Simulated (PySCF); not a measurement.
# BF2H3Si: core binding energies at several levels of theory, part 2 of 2

PySCF 2.14.0. Atoms count from 0.

## Step 7: Core holes by ΔSCF: HF, X2C

The job: settings as JSON, then the geometry in Å.

```
{"job": {"kind": "xps", "xc": "HF"}, "charge": 0, "multiplicity": 1}
F      1.686538    -1.310994     0.389228
B      1.178646    -0.133842     0.074783
F      2.044802     0.836671    -0.142721
Si    -0.836577     0.114967    -0.064708
H     -1.488898    -0.366950     1.191320
H     -1.202606     1.542988    -0.297734
H     -1.347381    -0.713862    -1.201037
```

Level: delta-SCF UKS HF, pcX-2 on the ionised atom, pcseg-1 elsewhere, spin-free X2C.

Standard output:

```text
ground state, core basis on atom 0 (F), 106 functions
  cycle   1  E = -514.97546187  |g| = 6.08e-01
  cycle   2  E = -515.04479417  |g| = 3.50e-01
  cycle   3  E = -515.06337408  |g| = 5.05e-02
  cycle   4  E = -515.06439584  |g| = 1.12e-02
  cycle   5  E = -515.06446204  |g| = 2.09e-03
  cycle   6  E = -515.06446482  |g| = 6.12e-04
  cycle   7  E = -515.06446494  |g| = 2.32e-04
  E(ground) = -515.06446494 Eh
hole in F 1s of atom 0
  cycle   1  E = -488.72127870  |g| = 2.56e+00
  cycle   2  E = -489.38911751  |g| = 1.14e+00
  cycle   3  E = -489.59669543  |g| = 8.32e-02
  cycle   4  E = -489.59836934  |g| = 2.30e-02
  cycle   5  E = -489.59857998  |g| = 1.16e-02
  cycle   6  E = -489.59865446  |g| = 3.04e-03
  cycle   7  E = -489.59866128  |g| = 6.10e-04
  cycle   8  E = -489.59866170  |g| = 2.13e-04
  E(ion) = -489.59866170 Eh   <S^2> = 0.7606   hole on atom = 1.000   binding energy = 692.960 eV
ground state, core basis on atom 1 (B), 106 functions
  cycle   1  E = -515.01411307  |g| = 6.34e-02
  cycle   2  E = -515.01453703  |g| = 3.66e-02
  cycle   3  E = -515.01473205  |g| = 3.26e-03
  cycle   4  E = -515.01473446  |g| = 5.48e-04
  cycle   5  E = -515.01473455  |g| = 2.72e-04
  E(ground) = -515.01473455 Eh
hole in B 1s of atom 1
  cycle   1  E = -507.28933923  |g| = 1.14e+00
  cycle   2  E = -507.57503130  |g| = 4.59e-01
  cycle   3  E = -507.64608336  |g| = 1.64e-01
  cycle   4  E = -507.65520992  |g| = 3.20e-02
  cycle   5  E = -507.65594208  |g| = 1.21e-02
  cycle   6  E = -507.65619076  |g| = 5.00e-03
  cycle   7  E = -507.65624092  |g| = 2.01e-03
  cycle   8  E = -507.65625019  |g| = 5.39e-04
  cycle   9  E = -507.65625082  |g| = 2.00e-04
  E(ion) = -507.65625082 Eh   <S^2> = 0.7704   hole on atom = 1.000   binding energy = 200.235 eV
ground state, core basis on atom 3 (Si), 117 functions
  cycle   1  E = -515.07405701  |g| = 7.24e-02
  cycle   2  E = -515.07421785  |g| = 8.55e-03
  cycle   3  E = -515.07422754  |g| = 4.38e-03
  cycle   4  E = -515.07423071  |g| = 7.17e-04
  cycle   5  E = -515.07423092  |g| = 1.61e-04
  E(ground) = -515.07423092 Eh
hole in Si 1s of atom 3
  cycle   1  E = -446.12613930  |g| = 4.31e+00
  cycle   2  E = -447.08243531  |g| = 9.95e-01
  cycle   3  E = -447.16845416  |g| = 7.20e-02
  cycle   4  E = -447.16939970  |g| = 1.81e-02
  cycle   5  E = -447.16951768  |g| = 6.46e-03
  cycle   6  E = -447.16955169  |g| = 2.64e-03
  cycle   7  E = -447.16956856  |g| = 1.48e-03
  cycle   8  E = -447.16957671  |g| = 4.39e-04
  E(ion) = -447.16957671 Eh   <S^2> = 0.7550   hole on atom = 1.000   binding energy = 1847.780 eV
hole in Si 2p of atom 3
  cycle   1  E = -510.83634590  |g| = 1.20e+00
  cycle   2  E = -511.12659171  |g| = 3.78e-01
  cycle   3  E = -511.14679201  |g| = 3.00e-02
  cycle   4  E = -511.14718970  |g| = 1.51e-02
  cycle   5  E = -511.14731761  |g| = 6.28e-03
  cycle   6  E = -511.14738695  |g| = 3.19e-03
  cycle   7  E = -511.14741709  |g| = 1.17e-03
  cycle   8  E = -511.14742149  |g| = 3.79e-04
  E(ion) = -511.14742149 Eh   <S^2> = 0.7610   hole on atom = 1.002   binding energy = 106.854 eV
  2p3/2 = 106.658 eV   2p1/2 = 107.252 eV
```

It took 5.6 s on 1 thread of Arm Neoverse V1, shared host; peak memory 0.43 GiB.

Binding energies by hole, beside the orbital energy of the ground state; the difference holds orbital relaxation and, for a density functional, its self-interaction error:

```
       hole  stands for               environment  ΔSCF (eV; 2p as the shell's mean)  −ε (eV)   ⟨S²⟩
  F1s on F0      F0, F2      fluorine bonded to B                             692.96    716.8  0.761
  B1s on B1          B1   boron bonded to 2 F, Si                             200.23    210.2  0.770
Si1s on Si3         Si3  silicon bonded to B, 3 H                            1847.78   1876.2  0.755
Si2p on Si3         Si3  silicon bonded to B, 3 H                             106.86    115.3  0.761
```

Each hole run stands for the others of its class of like atoms.

With the spin-orbit splitting: Si3 2p3/2 106.66, 2p1/2 107.25 eV. The table gives each 2p level as the mean over the whole 2p shell (two parts 2p3/2, one part 2p1/2), which differs a little from the single hole in the log.

## Step 8: Core-electron binding energies: SCAN, X2C

Settings changed since step 7:

```diff
@@ -1,2 +1,2 @@
-{"job": {"kind": "xps", "xc": "HF"}, "charge": 0, "multiplicity": 1}
+{"job": {"kind": "xps", "basis": "pcX-1"}, "charge": 0, "multiplicity": 1}
 F      1.686538    -1.310994     0.389228
```

Level: delta-SCF UKS SCAN, pcX-1 on the ionised atom, pcseg-1 elsewhere, spin-free X2C.

Standard output:

```text
ground state, core basis on atom 0 (F), 85 functions
  cycle   1  E = -516.48505656  |g| = 6.45e-01
  cycle   2  E = -516.34555535  |g| = 1.17e+00
  cycle   3  E = -516.54439770  |g| = 3.88e-02
  cycle   4  E = -516.54456964  |g| = 3.28e-02
  cycle   5  E = -516.54471964  |g| = 7.64e-03
  cycle   6  E = -516.54473137  |g| = 1.36e-03
  cycle   7  E = -516.54473103  |g| = 3.06e-04
  E(ground) = -516.56725774 Eh
hole in F 1s of atom 0
  cycle   1  E = -490.17071299  |g| = 2.57e+00
  cycle   2  E = -490.09472838  |g| = 2.09e+00
  cycle   3  E = -490.96759732  |g| = 4.54e-01
  cycle   4  E = -490.96469703  |g| = 4.65e-01
  cycle   5  E = -491.03590877  |g| = 3.60e-02
  cycle   6  E = -491.03643424  |g| = 1.29e-02
  cycle   7  E = -491.03655979  |g| = 3.29e-03
  cycle   8  E = -491.03656446  |g| = 8.11e-04
  cycle   9  E = -491.03656593  |g| = 2.07e-04
  E(ion) = -491.06664002 Eh   <S^2> = 0.7562   hole on atom = 1.000   binding energy = 693.907 eV
ground state, core basis on atom 1 (B), 85 functions
  cycle   1  E = -516.54713477  |g| = 3.60e-02
  cycle   2  E = -516.54681402  |g| = 5.45e-02
  cycle   3  E = -516.54727924  |g| = 7.48e-03
  cycle   4  E = -516.54728664  |g| = 3.53e-03
  cycle   5  E = -516.54729007  |g| = 6.19e-04
  cycle   6  E = -516.54729049  |g| = 1.18e-04
  E(ground) = -516.56944306 Eh
hole in B 1s of atom 1
  cycle   1  E = -508.82883055  |g| = 1.16e+00
  cycle   2  E = -507.01887245  |g| = 1.83e+00
  cycle   3  E = -509.06844972  |g| = 4.17e-01
  cycle   4  E = -509.20062269  |g| = 1.15e-01
  cycle   5  E = -509.20043493  |g| = 1.28e-01
  cycle   6  E = -509.20612210  |g| = 2.85e-02
  cycle   7  E = -509.20624771  |g| = 2.25e-02
  cycle   8  E = -509.20642558  |g| = 2.88e-03
  cycle   9  E = -509.20643243  |g| = 8.67e-04
  cycle  10  E = -509.20643409  |g| = 3.84e-04
  E(ion) = -509.23143359 Eh   <S^2> = 0.7712   hole on atom = 1.000   binding energy = 199.677 eV
ground state, core basis on atom 3 (Si), 97 functions
  cycle   1  E = -516.64340200  |g| = 1.79e-01
  cycle   2  E = -516.64348885  |g| = 2.61e-02
  cycle   3  E = -516.64349236  |g| = 1.55e-02
  cycle   4  E = -516.64350850  |g| = 8.66e-03
  cycle   5  E = -516.64352010  |g| = 2.16e-04
  E(ground) = -516.62119363 Eh
hole in Si 1s of atom 3
  cycle   1  E = -447.71439154  |g| = 4.35e+00
  cycle   2  E = -448.10408646  |g| = 1.97e+00
  cycle   3  E = -448.60721717  |g| = 5.75e-01
  cycle   4  E = -448.72489712  |g| = 3.33e-01
  cycle   5  E = -448.76009994  |g| = 9.04e-02
  cycle   6  E = -448.76351494  |g| = 1.38e-02
  cycle   7  E = -448.76360792  |g| = 3.14e-03
  cycle   8  E = -448.76361033  |g| = 2.57e-03
  cycle   9  E = -448.76361388  |g| = 8.34e-04
  cycle  10  E = -448.76361262  |g| = 1.03e-04
  E(ion) = -448.75018164 Eh   <S^2> = 0.7523   hole on atom = 1.000   binding energy = 1846.864 eV
hole in Si 2p of atom 3
  cycle   1  E = -512.36894009  |g| = 1.22e+00
  cycle   2  E = -512.39416191  |g| = 9.47e-01
  cycle   3  E = -512.66217986  |g| = 2.28e-01
  cycle   4  E = -512.67743891  |g| = 1.23e-01
  cycle   5  E = -512.68190941  |g| = 2.21e-02
  cycle   6  E = -512.68218696  |g| = 3.11e-03
  cycle   7  E = -512.68219270  |g| = 1.19e-03
  cycle   8  E = -512.68219435  |g| = 3.93e-04
  E(ion) = -512.67231305 Eh   <S^2> = 0.7521   hole on atom = 1.002   binding energy = 107.455 eV
  2p3/2 = 107.255 eV   2p1/2 = 107.875 eV
```

It took 7.4 s on 1 thread of Arm Neoverse V1, shared host; peak memory 0.43 GiB.

Binding energies by hole, beside the orbital energy of the ground state; the difference holds orbital relaxation and, for a density functional, its self-interaction error:

```
       hole  stands for               environment  ΔSCF (eV; 2p as the shell's mean)  −ε (eV)   ⟨S²⟩
  F1s on F0      F0, F2      fluorine bonded to B                             693.91    667.1  0.756
  B1s on B1          B1   boron bonded to 2 F, Si                             199.68    183.1  0.771
Si1s on Si3         Si3  silicon bonded to B, 3 H                            1846.86   1793.5  0.752
Si2p on Si3         Si3  silicon bonded to B, 3 H                             107.46     96.4  0.752
```

Each hole run stands for the others of its class of like atoms.

With the spin-orbit splitting: Si3 2p3/2 107.26, 2p1/2 107.88 eV. The table gives each 2p level as the mean over the whole 2p shell (two parts 2p3/2, one part 2p1/2), which differs a little from the single hole in the log.

## Step 9: Core holes by ΔSCF: SCAN, X2C

Settings changed since step 8:

```diff
@@ -1,2 +1,2 @@
-{"job": {"kind": "xps", "basis": "pcX-1"}, "charge": 0, "multiplicity": 1}
+{"job": {"kind": "xps", "basis": "def2-TZVP"}, "charge": 0, "multiplicity": 1}
 F      1.686538    -1.310994     0.389228
```

With the program's defaults for keys left out, this is: delta-SCF UKS SCAN, def2-TZVP on the ionised atom, pcseg-1 elsewhere, spin-free X2C.

Standard output:

```text
ground state, core basis on atom 0 (F), 92 functions
  cycle   1  E = -516.54366104  |g| = 6.44e-01
  cycle   2  E = -516.38904544  |g| = 1.21e+00
  cycle   3  E = -516.60533560  |g| = 4.75e-02
  cycle   4  E = -516.60545600  |g| = 4.65e-02
  cycle   5  E = -516.60578283  |g| = 4.99e-03
  cycle   6  E = -516.60578837  |g| = 1.22e-03
  cycle   7  E = -516.60578733  |g| = 3.32e-04
  E(ground) = -516.62818747 Eh
hole in F 1s of atom 0
  cycle   1  E = -490.22382329  |g| = 2.46e+00
  cycle   2  E = -490.18315434  |g| = 1.86e+00
  cycle   3  E = -490.99609884  |g| = 4.88e-01
  cycle   4  E = -491.01411722  |g| = 4.41e-01
  cycle   5  E = -491.07766513  |g| = 3.99e-02
  cycle   6  E = -491.07829069  |g| = 1.29e-02
  cycle   7  E = -491.07840980  |g| = 3.22e-03
  cycle   8  E = -491.07841471  |g| = 8.47e-04
  cycle   9  E = -491.07841582  |g| = 2.23e-04
  E(ion) = -491.10919443 Eh   <S^2> = 0.7559   hole on atom = 1.000   binding energy = 694.407 eV
ground state, core basis on atom 1 (B), 92 functions
  cycle   1  E = -516.56814804  |g| = 1.10e-01
  cycle   2  E = -516.56405177  |g| = 1.94e-01
  cycle   3  E = -516.56997327  |g| = 9.00e-03
  cycle   4  E = -516.56998411  |g| = 5.21e-03
  cycle   5  E = -516.56998726  |g| = 9.18e-04
  cycle   6  E = -516.56999099  |g| = 1.65e-04
  E(ground) = -516.59206492 Eh
hole in B 1s of atom 1
  cycle   1  E = -508.85055721  |g| = 1.14e+00
  cycle   2  E = -507.10992159  |g| = 1.69e+00
  cycle   3  E = -509.05138066  |g| = 4.61e-01
  cycle   4  E = -509.21603767  |g| = 8.55e-02
  cycle   5  E = -509.21435229  |g| = 1.15e-01
  cycle   6  E = -509.21897904  |g| = 2.63e-02
  cycle   7  E = -509.21915171  |g| = 1.44e-02
  cycle   8  E = -509.21923296  |g| = 2.49e-03
  cycle   9  E = -509.21923794  |g| = 8.64e-04
  cycle  10  E = -509.21923738  |g| = 3.51e-04
  E(ion) = -509.24478030 Eh   <S^2> = 0.7672   hole on atom = 1.000   binding energy = 199.930 eV
ground state, core basis on atom 3 (Si), 94 functions
  cycle   1  E = -516.58939021  |g| = 4.61e-02
  cycle   2  E = -516.58923514  |g| = 4.93e-02
  cycle   3  E = -516.58954892  |g| = 1.53e-02
  cycle   4  E = -516.58958583  |g| = 9.00e-04
  cycle   5  E = -516.58958485  |g| = 3.18e-04
  E(ground) = -516.56791896 Eh
hole in Si 1s of atom 3
  cycle   1  E = -447.64044391  |g| = 2.95e+00
  cycle   2  E = -447.99452778  |g| = 1.52e+00
  cycle   3  E = -448.45457675  |g| = 4.72e-01
  cycle   4  E = -448.55027452  |g| = 2.41e-01
  cycle   5  E = -448.56698631  |g| = 6.29e-02
  cycle   6  E = -448.56894341  |g| = 5.32e-03
  cycle   7  E = -448.56895365  |g| = 2.26e-03
  cycle   8  E = -448.56895780  |g| = 6.55e-04
  cycle   9  E = -448.56895778  |g| = 3.63e-04
  E(ion) = -448.55588858 Eh   <S^2> = 0.7522   hole on atom = 1.000   binding energy = 1850.702 eV
hole in Si 2p of atom 3
  cycle   1  E = -512.31305876  |g| = 1.17e+00
  cycle   2  E = -512.34250423  |g| = 8.56e-01
  cycle   3  E = -512.59500167  |g| = 2.58e-01
  cycle   4  E = -512.61755584  |g| = 1.07e-01
  cycle   5  E = -512.62100199  |g| = 1.98e-02
  cycle   6  E = -512.62122672  |g| = 2.80e-03
  cycle   7  E = -512.62123038  |g| = 1.20e-03
  cycle   8  E = -512.62123054  |g| = 5.54e-04
  cycle   9  E = -512.62123080  |g| = 2.35e-04
  E(ion) = -512.61318143 Eh   <S^2> = 0.7520   hole on atom = 1.003   binding energy = 107.614 eV
  2p3/2 = 107.420 eV   2p1/2 = 108.030 eV
```

Run time: 8.5 s. Hardware: 1 thread of Arm Neoverse V1, shared host; peak memory 0.43 GiB.

Binding energies by hole, beside the orbital energy of the ground state; the difference holds orbital relaxation and, for a density functional, its self-interaction error:

```
       hole  stands for               environment  ΔSCF (eV; 2p as the shell's mean)  −ε (eV)   ⟨S²⟩
  F1s on F0      F0, F2      fluorine bonded to B                             694.41    667.5  0.756
  B1s on B1          B1   boron bonded to 2 F, Si                             199.93    183.1  0.767
Si1s on Si3         Si3  silicon bonded to B, 3 H                            1850.70   1794.4  0.752
Si2p on Si3         Si3  silicon bonded to B, 3 H                             107.62     96.4  0.752
```

Each hole run stands for the others of its class of like atoms.

With the spin-orbit splitting: Si3 2p3/2 107.42, 2p1/2 108.03 eV. The table gives each 2p level as the mean over the whole 2p shell (two parts 2p3/2, one part 2p1/2), which differs a little from the single hole in the log.

## Step 10: X-ray photoelectron lines: SCAN, non-relativistic

Settings changed since step 9:

```diff
@@ -1,2 +1,2 @@
-{"job": {"kind": "xps", "basis": "def2-TZVP"}, "charge": 0, "multiplicity": 1}
+{"job": {"kind": "xps", "x2c": false}, "charge": 0, "multiplicity": 1}
 F      1.686538    -1.310994     0.389228
```

Method: delta-SCF UKS SCAN, pcX-2 on the ionised atom, pcseg-1 elsewhere, non-relativistic.

Standard output:

```text
ground state, core basis on atom 0 (F), 106 functions
  cycle   1  E = -515.82361731  |g| = 6.41e-01
  cycle   2  E = -515.67469512  |g| = 1.20e+00
  cycle   3  E = -515.88337138  |g| = 4.66e-02
  cycle   4  E = -515.88339339  |g| = 5.08e-02
  cycle   5  E = -515.88377022  |g| = 6.00e-03
  cycle   6  E = -515.88377978  |g| = 1.39e-03
  cycle   7  E = -515.88377917  |g| = 3.72e-04
  E(ground) = -515.90651560 Eh
hole in F 1s of atom 0
  cycle   1  E = -489.52709759  |g| = 2.57e+00
  cycle   2  E = -489.45621344  |g| = 2.12e+00
  cycle   3  E = -490.34144304  |g| = 4.46e-01
  cycle   4  E = -490.33266202  |g| = 4.72e-01
  cycle   5  E = -490.40575663  |g| = 3.72e-02
  cycle   6  E = -490.40626018  |g| = 1.52e-02
  cycle   7  E = -490.40643548  |g| = 3.81e-03
  cycle   8  E = -490.40644226  |g| = 9.21e-04
  cycle   9  E = -490.40644208  |g| = 2.58e-04
  E(ion) = -490.43718480 Eh   <S^2> = 0.7565   hole on atom = 1.000   binding energy = 693.056 eV
ground state, core basis on atom 1 (B), 106 functions
  cycle   1  E = -515.84257844  |g| = 1.16e-01
  cycle   2  E = -515.83837294  |g| = 1.98e-01
  cycle   3  E = -515.84451346  |g| = 1.06e-02
  cycle   4  E = -515.84451451  |g| = 1.04e-02
  cycle   5  E = -515.84453230  |g| = 1.45e-03
  cycle   6  E = -515.84453337  |g| = 1.79e-04
  E(ground) = -515.86705658 Eh
hole in B 1s of atom 1
  cycle   1  E = -508.12548267  |g| = 1.16e+00
  cycle   2  E = -506.27611024  |g| = 1.88e+00
  cycle   3  E = -508.37479300  |g| = 4.09e-01
  cycle   4  E = -508.49934205  |g| = 1.15e-01
  cycle   5  E = -508.50052110  |g| = 1.23e-01
  cycle   6  E = -508.50585788  |g| = 2.82e-02
  cycle   7  E = -508.50597855  |g| = 2.27e-02
  cycle   8  E = -508.50616069  |g| = 3.43e-03
  cycle   9  E = -508.50616769  |g| = 9.88e-04
  cycle  10  E = -508.50616978  |g| = 4.44e-04
  E(ion) = -508.53120626 Eh   <S^2> = 0.7730   hole on atom = 1.000   binding energy = 199.619 eV
ground state, core basis on atom 3 (Si), 117 functions
  cycle   1  E = -515.87760662  |g| = 2.73e-02
  cycle   2  E = -515.87755596  |g| = 2.70e-02
  cycle   3  E = -515.87765686  |g| = 1.02e-02
  cycle   4  E = -515.87767134  |g| = 1.53e-03
  cycle   5  E = -515.87767389  |g| = 1.64e-04
  E(ground) = -515.85668914 Eh
hole in Si 1s of atom 3
  cycle   1  E = -447.11640551  |g| = 4.32e+00
  cycle   2  E = -447.49008798  |g| = 1.98e+00
  cycle   3  E = -447.99938381  |g| = 5.88e-01
  cycle   4  E = -448.11978833  |g| = 3.42e-01
  cycle   5  E = -448.15624795  |g| = 9.45e-02
  cycle   6  E = -448.15982970  |g| = 1.46e-02
  cycle   7  E = -448.15991619  |g| = 3.60e-03
  cycle   8  E = -448.15992200  |g| = 1.94e-03
  cycle   9  E = -448.15992496  |g| = 6.86e-04
  cycle  10  E = -448.15992545  |g| = 2.46e-04
  E(ion) = -448.14636672 Eh   <S^2> = 0.7525   hole on atom = 1.000   binding energy = 1842.492 eV
hole in Si 2p of atom 3
  cycle   1  E = -511.60538799  |g| = 1.22e+00
  cycle   2  E = -511.62679088  |g| = 9.52e-01
  cycle   3  E = -511.89779954  |g| = 2.37e-01
  cycle   4  E = -511.91391706  |g| = 1.26e-01
  cycle   5  E = -511.91860309  |g| = 2.36e-02
  cycle   6  E = -511.91889015  |g| = 4.62e-03
  cycle   7  E = -511.91890030  |g| = 1.37e-03
  cycle   8  E = -511.91890213  |g| = 2.74e-04
  E(ion) = -511.91035399 Eh   <S^2> = 0.7522   hole on atom = 1.002   binding energy = 107.385 eV
  2p3/2 = 107.189 eV   2p1/2 = 107.805 eV
```

Run time: 9.2 s. Hardware: 1 thread of Arm Neoverse V1, shared host; peak memory 0.43 GiB.

Binding energies by hole, beside the orbital energy of the ground state; the difference holds orbital relaxation and, for a density functional, its self-interaction error:

```
       hole  stands for               environment  ΔSCF (eV; 2p as the shell's mean)  −ε (eV)   ⟨S²⟩
  F1s on F0      F0, F2      fluorine bonded to B                             693.06    666.9  0.757
  B1s on B1          B1   boron bonded to 2 F, Si                             199.62    183.1  0.773
Si1s on Si3         Si3  silicon bonded to B, 3 H                            1842.49   1789.3  0.752
Si2p on Si3         Si3  silicon bonded to B, 3 H                             107.39     96.4  0.752
```

Each hole run stands for the others of its class of like atoms.

With the spin-orbit splitting: Si3 2p3/2 107.19, 2p1/2 107.80 eV. The table gives each 2p level as the mean over the whole 2p shell (two parts 2p3/2, one part 2p1/2), which differs a little from the single hole in the log.

## Step 11: Results

What follows sums up all 2 parts.

| quantity | value |
| --- | --- |
| point group | C1 |
| rotational constants (main isotopes) | 9.42, 3.64, 2.71 GHz |
| F1s binding energies, SCAN/pcX-2 | F0 693.70 eV |
| B1s binding energies, SCAN/pcX-2 | B1 199.66 eV |
| Si1s binding energies, SCAN/pcX-2 | Si3 1846.84 eV |
| Si2p binding energies, SCAN/pcX-2 | Si3 107.35 eV |
| F1s binding energies, B3LYP/pcX-2 | F0 693.42 eV |
| B1s binding energies, B3LYP/pcX-2 | B1 200.00 eV |
| Si1s binding energies, B3LYP/pcX-2 | Si3 1845.50 eV |
| Si2p binding energies, B3LYP/pcX-2 | Si3 107.34 eV |
| F1s binding energies, PBE0/pcX-2 | F0 692.81 eV |
| B1s binding energies, PBE0/pcX-2 | B1 199.36 eV |
| Si1s binding energies, PBE0/pcX-2 | Si3 1844.65 eV |
| Si2p binding energies, PBE0/pcX-2 | Si3 107.00 eV |
| F1s binding energies, PBE/pcX-2 | F0 692.51 eV |
| B1s binding energies, PBE/pcX-2 | B1 198.67 eV |
| Si1s binding energies, PBE/pcX-2 | Si3 1843.48 eV |
| Si2p binding energies, PBE/pcX-2 | Si3 106.65 eV |
| F1s binding energies, HF/pcX-2 | F0 692.96 eV |
| B1s binding energies, HF/pcX-2 | B1 200.23 eV |
| Si1s binding energies, HF/pcX-2 | Si3 1847.78 eV |
| Si2p binding energies, HF/pcX-2 | Si3 106.86 eV |
| F1s binding energies, SCAN/pcX-1 | F0 693.91 eV |
| B1s binding energies, SCAN/pcX-1 | B1 199.68 eV |
| Si1s binding energies, SCAN/pcX-1 | Si3 1846.86 eV |
| Si2p binding energies, SCAN/pcX-1 | Si3 107.46 eV |
| F1s binding energies, SCAN/def2-TZVP | F0 694.41 eV |
| B1s binding energies, SCAN/def2-TZVP | B1 199.93 eV |
| Si1s binding energies, SCAN/def2-TZVP | Si3 1850.70 eV |
| Si2p binding energies, SCAN/def2-TZVP | Si3 107.62 eV |
| F1s binding energies, SCAN/pcX-2, non-relativistic | F0 693.06 eV |
| B1s binding energies, SCAN/pcX-2, non-relativistic | B1 199.62 eV |
| Si1s binding energies, SCAN/pcX-2, non-relativistic | Si3 1842.49 eV |
| Si2p binding energies, SCAN/pcX-2, non-relativistic | Si3 107.39 eV |

In words: Relaxing lowered the energy by 0.135 eV in 6 steps; the close pair that moved most is B1–Si3, from 1.946 to 2.035 Å. No frequency check was run at this level, so the end point may be a saddle.
